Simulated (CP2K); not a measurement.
# A workflow on GaCl (SMILES [Cl][Ga])

Wanted: a single-point energy (singlet GaCl, MP2/ccGRB-T), then a single-point energy (doublet GaCl+, UMP2/ccGRB-T), then a single-point energy (singlet GaCl, MP2/ccGRB-T), then a single-point energy (doublet GaCl+, UMP2/ccGRB-T), then a single-point energy (singlet GaCl, MP2/ccGRB-T), then the energy (doublet GaCl+, UMP2/ccGRB-T) of ClGa. The setting varied is the vacuum round the molecule. 

The results are computed with CP2K 2026.2.

4 further runs of the same task are left out: 4 set aside as unsound or not needed.

### 1 The molecule

GaCl: 2 atoms, total charge 0, spin state singlet. As SMILES, `[Cl][Ga]`. Geometry: relaxed at PBE0-D4/def2-TZVP.

Bond lengths: Cl1–Ga2 2.216 Å.

### 2 A single-point energy at MP2/ccGRB-T (core potential) (run 1)

File molecule.xyz:

```xyz
2

Cl     0.000000     0.000000    -0.023560
Ga     0.000000     0.000000     2.192160
```

File qs.inp:

```
&GLOBAL
  PROJECT qs
  RUN_TYPE ENERGY
  PRINT_LEVEL MEDIUM
&END GLOBAL
&FORCE_EVAL
  METHOD Quickstep
  &DFT
    BASIS_SET_FILE_NAME BASIS_ccGRB_UZH
    POTENTIAL_FILE_NAME POTENTIAL_UZH
    &QS
      METHOD GPW
      EPS_DEFAULT 1.0E-10
    &END QS
    &MGRID
      CUTOFF 400
      REL_CUTOFF 50
      NGRIDS 4
    &END MGRID
    &POISSON
      PERIODIC NONE
      POISSON_SOLVER MT
      &MT
        ALPHA 7
        REL_CUTOFF 1.5
      &END MT
    &END POISSON
    &SCF
      SCF_GUESS ATOMIC
      EPS_SCF 1.0E-06
      MAX_SCF 80
      ADDED_MOS 5
      &DIAGONALIZATION
        ALGORITHM STANDARD
      &END DIAGONALIZATION
      &MIXING
        METHOD DIRECT_P_MIXING
        ALPHA 0.4
      &END MIXING
    &END SCF
    &XC
      &XC_FUNCTIONAL NONE
      &END XC_FUNCTIONAL
      &HF
        FRACTION 1
        &SCREENING
          EPS_SCHWARZ 1.0E-09
        &END SCREENING
        &MEMORY
          MAX_MEMORY 1750
        &END MEMORY
      &END HF
      &WF_CORRELATION
        &MP2
          METHOD DIRECT_CANONICAL
        &END MP2
        MEMORY 1500
      &END WF_CORRELATION
    &END XC
    &PRINT
      &MOMENTS
        PERIODIC F
        REFERENCE COM
        MAX_MOMENT 1
      &END MOMENTS
      &MO ON
        ENERGIES T
        OCCUPATION_NUMBERS T
        NDIGITS 6
        &EACH
          QS_SCF 0
        &END EACH
        ADD_LAST NUMERIC
      &END MO
      &HIRSHFELD OFF
      &END HIRSHFELD
    &END PRINT
  &END DFT
  &SUBSYS
    &CELL
      ABC 8 8 10.2
      PERIODIC NONE
    &END CELL
    &TOPOLOGY
      COORD_FILE_NAME molecule.xyz
      COORD_FILE_FORMAT XYZ
      &CENTER_COORDINATES
      &END CENTER_COORDINATES
    &END TOPOLOGY
    &KIND Cl
      BASIS_SET ccGRB-T-q7
      POTENTIAL GTH-PBE0-q7
    &END KIND
    &KIND Ga
      BASIS_SET ccGRB-T-q13
      POTENTIAL GTH-PBE0-q13
    &END KIND
  &END SUBSYS
&END FORCE_EVAL
```

Launch:

```
$ OMP_NUM_THREADS=2 cp2k.psmp -i qs.inp -o qs.out
```

Output:

```text
CP2K| version string:                                       CP2K version 2026.2
[...]
 GLOBAL| Method name                                                        CP2K
[...]
 GLOBAL| Run type                                                         ENERGY
[...]
 DFT| Spin restricted Kohn-Sham (RKS) calculation                            RKS
 DFT| Multiplicity                                                             1
[...]
 DFT| Charge                                                                   0
[...]
 QS| Method:                                                                 GPW
[...]
 QS| Density cutoff [a.u.]:                                                200.0
[...]
 QS| Relative density cutoff [a.u.]:                                        25.0
[...]
                             - Atoms:                                          2
[...]
                             - Spherical basis functions:                     63
[...]
 Number of electrons:                                                         20
[...]
     1 P_Mix/Diag. 0.40E+00    6.6     0.40033383       -87.8781419350 -8.79E+01
[...]
    14 DIIS/Diag.  0.94E-06    0.1     0.00000051       -88.0842333057 -1.51E-11
  *** SCF run converged in    14 steps ***
[...]
  Overlap energy of the core charge distribution:               0.00000000129576
  Self energy of the core charge distribution:               -131.03872137333872
  Core Hamiltonian energy:                                     35.95679454623924
  Hartree energy:                                              17.32799108525118
  Exchange-correlation energy:                                  0.00000000000000
  Hartree-Fock Exchange energy:                               -10.33029756514067
  Total energy:                                               -88.08423330569319
[...]
                     Mulliken Population Analysis
 #  Atom  Element  Kind  Atomic population                           Net charge
       1     Cl       1          7.424073                             -0.424073
       2     Ga       2         12.575927                              0.424073
 # Total charge                             20.000000                 -0.000000
[...]
  Dipole moment [Debye]
    X=  0.1266401E-07 Y=  0.1266401E-07 Z=  0.2379272E+01  Total=      2.3792719
[...]
 ENERGY| Total FORCE_EVAL ( QS ) energy [hartree]            -88.393110559989097
[...]
```

It took 23 s on 2 threads of Arm Neoverse V1, shared host; peak memory 0.79 GiB.

### 3 The doublet cation: a single-point energy at UMP2/ccGRB-T (core potential) (run 2)

molecule.xyz is that of step 2.

File molecule.inp:

```
&global
    project molecule
    run_type ENERGY
    print_level MEDIUM
&end
&force_eval
    method Quickstep
    &dft
        basis_set_file_name BASIS_ccGRB_UZH
        potential_file_name POTENTIAL_UZH
        charge 1
        multiplicity 2
        lsd T
        &qs
            method GPW
            eps_default 1.0E-10
        &end
        &mgrid
            cutoff 400
            rel_cutoff 50
            ngrids 4
        &end
        &poisson
            periodic NONE
            poisson_solver MT
            &mt
                alpha 7
                rel_cutoff 1.5
            &end
        &end
        &scf
            scf_guess ATOMIC
            eps_scf 1.0E-06
            max_scf 50
            &ot
                minimizer DIIS
                preconditioner FULL_ALL
            &end
            &outer_scf
                eps_scf 1.0E-06
                max_scf 8
            &end
        &end
        &xc
            &xc_functional NONE
            &end
            &hf
                fraction 1
                &screening
                    eps_schwarz 1.0E-09
                &end
                &memory
                    max_memory 1750
                &end
            &end
            &wf_correlation
                &mp2
                    method DIRECT_CANONICAL
                &end
                memory 1500
            &end
        &end
        &print
            &moments
                periodic F
                reference COM
                max_moment 1
            &end
            &mo_cubes
                nlumo 3
                nhomo -1
                write_cube F
            &end
            &hirshfeld OFF
            &end
        &end
    &end
    &subsys
        &cell
            abc 8 8 10.2
            periodic NONE
        &end
        &topology
            coord_file_name molecule.xyz
            coord_file_format XYZ
            &center_coordinates
            &end
        &end
        &kind Cl
            basis_set ccGRB-T-q7
            potential GTH-PBE0-q7
        &end
        &kind Ga
            basis_set ccGRB-T-q13
            potential GTH-PBE0-q13
        &end
    &end
&end
```

Launch:

```
$ OMP_NUM_THREADS=2 cp2k.psmp -i molecule.inp -o molecule.out
```

Output:

```text
CP2K| version string:                                       CP2K version 2026.2
[...]
 GLOBAL| Method name                                                        CP2K
[...]
 GLOBAL| Run type                                                         ENERGY
[...]
 DFT| Spin unrestricted (spin-polarized) Kohn-Sham calculation               UKS
 DFT| Multiplicity                                                             2
[...]
 DFT| Charge                                                                   1
[...]
 QS| Method:                                                                 GPW
[...]
 QS| Density cutoff [a.u.]:                                                200.0
[...]
 QS| Relative density cutoff [a.u.]:                                        25.0
[...]
                             - Atoms:                                          2
[...]
                             - Spherical basis functions:                     63
[...]
 Number of electrons:                                                         10
[...]
     1 OT DIIS     0.15E+00    6.8     0.06140245       -86.9090127816 -8.69E+01
[...]
    33 OT DIIS     0.15E+00    0.2     0.00000092       -87.7556994390 -1.87E-09
  *** SCF run converged in    33 steps ***
[...]
  Overlap energy of the core charge distribution:               0.00000000129576
  Self energy of the core charge distribution:               -131.03872137333872
  Core Hamiltonian energy:                                     35.68500775831233
  Hartree energy:                                              17.69350418458856
  Exchange-correlation energy:                                  0.00000000000000
  Hartree-Fock Exchange energy:                               -10.09549000989389
  Total energy:                                               -87.75569943903594
[...]
                     Mulliken Population Analysis
 #  Atom  Element  Kind  Atomic population (alpha,beta) Net charge  Spin moment
       1     Cl       1         3.732637     3.306877    -0.039515     0.425760
       2     Ga       2         6.267363     5.693123     1.039515     0.574240
 # Total charge and spin       10.000000     9.000000     1.000000     1.000000
[...]
  Dipole moment [Debye]
    X=  0.2295963E-04 Y= -0.1022364E-04 Z=  0.3488498E+01  Total=      3.4884983
[...]
 HOMO - LUMO gap [eV] :   10.582947
[...]
 ENERGY| Total FORCE_EVAL ( QS ) energy [hartree]            -88.028556958541301
[...]
```

Run time: 58 s. Hardware: 2 threads of Arm Neoverse V1, shared host; peak memory 0.82 GiB.

Run 3 isn't shown in full; the table further down has it.

### 4 The doublet cation: the energy at UMP2/ccGRB-T (core potential) (run 4)

molecule.xyz is that of step 3.

File gas.inp:

```
&GLOBAL
   PROJECT_NAME gas
   RUN_TYPE ENERGY
   PRINT_LEVEL MEDIUM
&END

&FORCE_EVAL
   METHOD QS
   &DFT
      BASIS_SET_FILE_NAME BASIS_ccGRB_UZH
      POTENTIAL_FILE_NAME POTENTIAL_UZH
      CHARGE 1
      MULTIPLICITY 2
      LSD T
      &QS
         METHOD GPW
         EPS_DEFAULT 1.0E-10
      &END
      &MGRID
         CUTOFF 400
         REL_CUTOFF 50
         NGRIDS 4
      &END
      &POISSON
         PERIODIC NONE
         POISSON_SOLVER MT
         &MT
            ALPHA 7
            REL_CUTOFF 1.5
         &END
      &END
      &SCF
         SCF_GUESS ATOMIC
         EPS_SCF 1.0E-06
         MAX_SCF 50
         &OT
            MINIMIZER DIIS
            PRECONDITIONER FULL_ALL
         &END
         &OUTER_SCF
            EPS_SCF 1.0E-06
            MAX_SCF 8
         &END
      &END
      &XC
         &XC_FUNCTIONAL NONE
         &END
         &HF
            FRACTION 1
            &SCREENING
               EPS_SCHWARZ 1.0E-09
            &END
            &MEMORY
               MAX_MEMORY 1750
            &END
         &END
         &WF_CORRELATION
            &MP2
               METHOD DIRECT_CANONICAL
            &END
            MEMORY 1500
         &END
      &END
      &PRINT
         &MOMENTS
            PERIODIC F
            REFERENCE COM
            MAX_MOMENT 1
         &END
         &MO_CUBES
            NLUMO 3
            NHOMO -1
            WRITE_CUBE F
         &END
         &HIRSHFELD OFF
         &END
      &END
   &END
   &SUBSYS
      &CELL
         ABC 10 10 12.2
         PERIODIC NONE
      &END
      &TOPOLOGY
         COORD_FILE_NAME molecule.xyz
         COORD_FILE_FORMAT XYZ
         &CENTER_COORDINATES
         &END
      &END
      &KIND Cl
         BASIS_SET ccGRB-T-q7
         POTENTIAL GTH-PBE0-q7
      &END
      &KIND Ga
         BASIS_SET ccGRB-T-q13
         POTENTIAL GTH-PBE0-q13
      &END
   &END
&END
```

Launch:

```
$ OMP_NUM_THREADS=2 cp2k.psmp -i gas.inp > gas.out 2>&1
```

Output:

```text
CP2K| version string:                                       CP2K version 2026.2
[...]
 GLOBAL| Method name                                                        CP2K
[...]
 GLOBAL| Run type                                                         ENERGY
[...]
 DFT| Spin unrestricted (spin-polarized) Kohn-Sham calculation               UKS
 DFT| Multiplicity                                                             2
[...]
 DFT| Charge                                                                   1
[...]
 QS| Method:                                                                 GPW
[...]
 QS| Density cutoff [a.u.]:                                                200.0
[...]
 QS| Relative density cutoff [a.u.]:                                        25.0
[...]
                             - Atoms:                                          2
[...]
                             - Spherical basis functions:                     63
[...]
 Number of electrons:                                                         10
[...]
     1 OT DIIS     0.15E+00    7.2     0.06137722       -86.9099496300 -8.69E+01
[...]
    33 OT DIIS     0.15E+00    0.7     0.00000094       -87.7559245985 -2.43E-09
  *** SCF run converged in    33 steps ***
[...]
  Overlap energy of the core charge distribution:               0.00000000129576
  Self energy of the core charge distribution:               -131.03872137333872
  Core Hamiltonian energy:                                     35.68373656130431
  Hartree energy:                                              17.69416346917792
  Exchange-correlation energy:                                  0.00000000000000
  Hartree-Fock Exchange energy:                               -10.09510325697626
  Total energy:                                               -87.75592459853696
[...]
                     Mulliken Population Analysis
 #  Atom  Element  Kind  Atomic population (alpha,beta) Net charge  Spin moment
       1     Cl       1         3.732481     3.307074    -0.039555     0.425407
       2     Ga       2         6.267519     5.692926     1.039555     0.574593
 # Total charge and spin       10.000000     9.000000     1.000000     1.000000
[...]
  Dipole moment [Debye]
    X=  0.2727941E-04 Y= -0.8673850E-05 Z=  0.3483104E+01  Total=      3.4831040
[...]
 HOMO - LUMO gap [eV] :   10.572174
[...]
 ENERGY| Total FORCE_EVAL ( QS ) energy [hartree]            -88.028786762218232
[...]
```

It took 76 s on 2 threads of Arm Neoverse V1, shared host; peak memory 1.2 GiB.

Run 5 isn't shown in full; the table further down has it.

### 5 The doublet cation: the energy at UMP2/ccGRB-T (core potential) (run 6)

molecule.xyz is that of step 4.

File calc.inp:

```
&force_eval
  method QUICKSTEP
  &dft
    basis_set_file_name BASIS_ccGRB_UZH
    potential_file_name POTENTIAL_UZH
    charge 1
    multiplicity 2
    uks T
    # Quickstep
    &qs
      method GPW
      eps_default 1.0E-10
    &end
    # plane-wave cutoff in Ry
    &mgrid
      cutoff 400
      rel_cutoff 50
      ngrids 4
    &end
    &poisson
      periodic NONE
      poisson_solver MT
      &mt
        alpha 7
        rel_cutoff 1.5
      &end
    &end
    # SCF settings
    &scf
      scf_guess ATOMIC
      eps_scf 1.0E-06
      max_scf 50
      &ot
        minimizer DIIS
        preconditioner FULL_ALL
      &end
      &outer_scf
        eps_scf 1.0E-06
        max_scf 8
      &end
    &end
    # functional
    &xc
      &xc_functional NONE
      &end
      &hf
        fraction 1
        &screening
          eps_schwarz 1.0E-09
        &end
        &memory
          max_memory 1750
        &end
      &end
      &wf_correlation
        &mp2
          method DIRECT_CANONICAL
        &end
        memory 1500
      &end
    &end
    &print
      &moments
        periodic F
        reference COM
        max_moment 1
      &end
      &mo_cubes
        nlumo 3
        nhomo -1
        write_cube F
      &end
      &hirshfeld OFF
      &end
    &end
  &end
  &subsys
    &cell
      abc 13 13 15.2
      periodic NONE
    &end
    &topology
      coord_file_name molecule.xyz
      coord_file_format XYZ
      &center_coordinates
      &end
    &end
    &kind Cl
      basis_set ccGRB-T-q7
      potential GTH-PBE0-q7
    &end
    &kind Ga
      basis_set ccGRB-T-q13
      potential GTH-PBE0-q13
    &end
  &end
&end

&global
  project calc
  run_type ENERGY
  print_level MEDIUM
&end
```

Launch:

```
$ OMP_NUM_THREADS=2 cp2k.psmp -i calc.inp -o calc.out
```

Output:

```text
CP2K| version string:                                       CP2K version 2026.2
[...]
 GLOBAL| Method name                                                        CP2K
[...]
 GLOBAL| Run type                                                         ENERGY
[...]
 DFT| Spin unrestricted (spin-polarized) Kohn-Sham calculation               UKS
 DFT| Multiplicity                                                             2
[...]
 DFT| Charge                                                                   1
[...]
 QS| Method:                                                                 GPW
[...]
 QS| Density cutoff [a.u.]:                                                200.0
[...]
 QS| Relative density cutoff [a.u.]:                                        25.0
[...]
                             - Atoms:                                          2
[...]
                             - Spherical basis functions:                     63
[...]
 Number of electrons:                                                         10
[...]
     1 OT DIIS     0.15E+00    7.9     0.06137515       -86.9099936197 -8.69E+01
[...]
    33 OT DIIS     0.15E+00    1.5     0.00000096       -87.7559178143 -2.62E-09
  *** SCF run converged in    33 steps ***
[...]
  Overlap energy of the core charge distribution:               0.00000000129576
  Self energy of the core charge distribution:               -131.03872137333872
  Core Hamiltonian energy:                                     35.68368611844113
  Hartree energy:                                              17.69420303201012
  Exchange-correlation energy:                                  0.00000000000000
  Hartree-Fock Exchange energy:                               -10.09508559272685
  Total energy:                                               -87.75591781431854
[...]
                     Mulliken Population Analysis
 #  Atom  Element  Kind  Atomic population (alpha,beta) Net charge  Spin moment
       1     Cl       1         3.732486     3.307077    -0.039563     0.425410
       2     Ga       2         6.267514     5.692923     1.039563     0.574590
 # Total charge and spin       10.000000     9.000000     1.000000     1.000000
[...]
  Dipole moment [Debye]
    X=  0.2894886E-04 Y= -0.7416179E-05 Z=  0.3482801E+01  Total=      3.4828010
[...]
 HOMO - LUMO gap [eV] :   10.571497
[...]
 ENERGY| Total FORCE_EVAL ( QS ) energy [hartree]            -88.028781009153789
[...]
```

Wall time 1.7 min (2 threads of Arm Neoverse V1, shared host); peak memory 2.2 GiB.

### 6 All runs side by side

```csv
run,level,vacuum round the molecule,iteration cap,partner,energy (Eh),HOMO energy (eV),LUMO energy (eV),correlation energy (mEh),wall time
1,MP2/ccGRB-T (core potential),4,80,base,-88.393111,-9.75,0.89,-308.9,23 s
2,UMP2/ccGRB-T (core potential),4,50,cation,-88.028557,-18.61,-8.17,-272.9,58 s
3,MP2/ccGRB-T (core potential),5,80,base,-88.393995,-9.78,0.82,-308.8,29 s
4,UMP2/ccGRB-T (core potential),5,50,cation,-88.028787,-18.62,-8.18,-272.9,76 s
5,MP2/ccGRB-T (core potential),6.5,80,base,-88.394025,-9.78,0.81,-308.8,36 s
6,UMP2/ccGRB-T (core potential),6.5,50,cation,-88.028781,-18.62,-8.18,-272.9,1.7 min
```

### 7 Summary of results

```
                                                                                 quantity         value
                                                      doublet cation, run 6: total energy  -88.02878 Eh
        doublet cation, run 6: HOMO energy (Hartree–Fock orbitals) (highest over α and β)     -18.62 eV
         doublet cation, run 6: LUMO energy (Hartree–Fock orbitals) (lowest over α and β)      -8.18 eV
                                                doublet cation, run 6: correlation energy    -272.9 mEh
                                 doublet cation, run 6: ⟨S²⟩ of the reference determinant         0.799
  vertical ionisation energy (to the doublet cation) (run 1, vacuum round the molecule 4)      9.920 eV
  vertical ionisation energy (to the doublet cation) (run 3, vacuum round the molecule 5)      9.938 eV
vertical ionisation energy (to the doublet cation) (run 5, vacuum round the molecule 6.5)      9.939 eV
```

Removing an electron at fixed nuclei costs 9.92 eV (229 kcal/mol). The vertical ionisation energy comes to 9.94 eV (959 kJ/mol). The vertical ionisation energy comes to 9.94 eV (229 kcal/mol). All runs together took 5.4 min, the longest 1.7 min.
